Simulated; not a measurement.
# RuO4 (ruthenium tetroxide) at revPBE/def2-SVP (core potential)

What is the vertical ionisation energy of RuO4 (ruthenium tetroxide) at revPBE/def2-SVP (core potential)? 

The calculation is run with an electronic-structure code.

4 further runs of the same task are left out: 3 that didn't finish, 1 set aside as unsound or not needed. Runs told in other sessions of the task aren't counted.

## Step 1: The structure to begin with

The species is RuO4 (5 atoms), meant as a singlet with charge 0. As SMILES, `[O]=[Ru](=[O])(=[O])=[O]`. The coordinates come from a PBE0-D4/def2-TZVP relaxation.

Bond lengths: O1–Ru2 1.663 Å, Ru2–O3 1.663 Å, Ru2–O4 1.663 Å, Ru2–O5 1.663 Å. Angles: O1–Ru2–O3 109.5°, O1–Ru2–O4 109.5°, O1–Ru2–O5 109.5°, O3–Ru2–O4 109.5°, O3–Ru2–O5 109.5°, O4–Ru2–O5 109.5°.

## Step 2: A single-point energy at revPBE/def2-SVP (core potential)

job.yaml

```yaml
crystal:
  periodic: [false, false, false]
  atoms:
    - {symbol: O, position_ang: [-0.839900, -0.286700, 1.406400]}
    - {symbol: Ru, position_ang: [0.000000, 0.000000, 0.000000]}
    - {symbol: O, position_ang: [1.399200, -0.898800, -0.003100]}
    - {symbol: O, position_ang: [-0.938400, -0.430700, -1.303700]}
    - {symbol: O, position_ang: [0.379100, 1.616200, -0.099600]}
basis:
  gaussian: {orbitals: def2-SVP}
output: {orbitals: {seedname: orbitals}}
hamiltonian: {xc: {name: revPBE}}
accuracy: high
```

On the command line:

```bash
$ dft run job.yaml --threads 1 --pin off --max-ram 3480MiB --events-out events.jsonl --progress --plain --runs-dir runs
```

Output:

```text
Warning: RAYON_NUM_THREADS=1 ignored (pool sized by the plan → 1); use --threads N
Functional definition: revPBE
  name "revPBE"
  parameter kappa = 1.245
  parameter beta = 0.06672455060314922
  exchange = pbe_x(kappa = kappa, mu = beta*pi^2/3)
  correlation = pbe_c(beta = beta)
1901 factors; integrals over basis functions are off by at most 2.8e-9 eV
mean field evaluation 1: about -10733.9046 eV, gradient 1.3e2 eV
mean field evaluation 2: about -10540.5297 eV, gradient 3.0e2 eV
mean field evaluation 4: about -10761.3105 eV, gradient 2.8e1 eV
mean field evaluation 8: about -10762.7967 eV, gradient 7.3e-1 eV
mean field evaluation 16: about -10762.7913 eV, gradient 9.3e-4 eV
mean field -10762.79132339 eV, -395.5252858528 hartree, gradient 4.0e-8 eV, S^2 0.000000; 0 other end points of the search recorded, 0 dependent functions left out
reference -10762.79132978 eV, -395.5252860874 hartree; 24, 24 occupied and 63, 63 virtual orbitals, 1901 factors
Total energy: -10762.79132978 eV, -395.5252860874 hartree
```

Run time: 7.2 s. Hardware: 1 thread of Arm Neoverse V2, shared host; peak memory 0.23 GiB.

## Step 3: The doublet cation at the same level

run.yaml

```yaml
crystal:
  periodic: [false, false, false]
  atoms:
    - {symbol: O, position_ang: [-0.839900, -0.286700, 1.406400]}
    - {symbol: Ru, position_ang: [0.000000, 0.000000, 0.000000]}
    - {symbol: O, position_ang: [1.399200, -0.898800, -0.003100]}
    - {symbol: O, position_ang: [-0.938400, -0.430700, -1.303700]}
    - {symbol: O, position_ang: [0.379100, 1.616200, -0.099600]}
basis:
  gaussian: {orbitals: def2-SVP}
accuracy: high
total_charge: 1
output: {orbitals: {seedname: orbitals}}
magnetization: {spin_polarized: true, initial_magnetization: 1}
hamiltonian: {xc: {name: revPBE}}
```

On the command line:

```bash
$ dft run run.yaml --threads 1 --pin off --max-ram 3480MiB --events-out events.jsonl --progress --plain --runs-dir runs
```

Output:

```text
Warning: RAYON_NUM_THREADS=1 ignored (pool sized by the plan → 1); use --threads N
[... 6 set-up lines as earlier in the session ...]
1900 factors; integrals over basis functions are off by at most 2.8e-9 eV
mean field evaluation 1: about -10729.6679 eV, gradient 8.1e1 eV
mean field evaluation 2: about -10507.4395 eV, gradient 2.0e2 eV
mean field evaluation 4: about -10730.1852 eV, gradient 7.0e1 eV
mean field evaluation 8: about -10732.2837 eV, gradient 6.9e1 eV
mean field evaluation 16: about -10750.4979 eV, gradient 8.6e-1 eV
mean field evaluation 32: about -10750.5020 eV, gradient 1.7e-5 eV
mean field evaluation 64: about -10750.5007 eV, gradient 1.9e-2 eV
mean field evaluation 96: about -10750.5021 eV, gradient 8.1e-8 eV
mean field evaluation 128: about -10750.3611 eV, gradient 1.5e0 eV
mean field evaluation 160: about -10750.4403 eV, gradient 3.8e0 eV
mean field evaluation 192: about -10750.5019 eV, gradient 2.7e-2 eV
mean field evaluation 224: about -10750.5012 eV, gradient 3.9e-2 eV
mean field evaluation 256: about -10749.8859 eV, gradient 7.3e-1 eV
mean field -10750.50211758 eV, -395.0736658691 hartree, gradient 3.3e-8 eV, S^2 0.775152; 20 other end points of the search recorded, 0 dependent functions left out
reference -10750.50212517 eV, -395.0736661480 hartree; 24, 23 occupied and 63, 64 virtual orbitals, 1900 factors
Total energy: -10750.50212517 eV, -395.0736661480 hartree
```

Run time: 5.7 min. Hardware: 1 thread of Arm Neoverse V2, shared host; peak memory 0.33 GiB.

## Step 4: Summary of results

At revPBE/def2-SVP (core potential):

| quantity | value |
| --- | --- |
| singlet RuO4: total energy | -395.52529 Eh |
| singlet RuO4: HOMO energy | -8.74 eV |
| singlet RuO4: LUMO energy | -5.30 eV |
| singlet RuO4: HOMO–LUMO gap | 3.44 eV |
| doublet cation: total energy | -395.07367 Eh |
| doublet cation: HOMO energy (highest over α and β) | -15.96 eV |
| doublet cation: LUMO energy (lowest over α and β) | -15.82 eV |
| doublet cation: ⟨S²⟩ | 0.775 |
| vertical ionisation energy (to the doublet cation) | 12.289 eV |

What this shows: Removing an electron at fixed nuclei costs 12.29 eV (1186 kJ/mol). The negative HOMO energy of the first species, 8.74 eV, lies 3.55 eV below that difference.
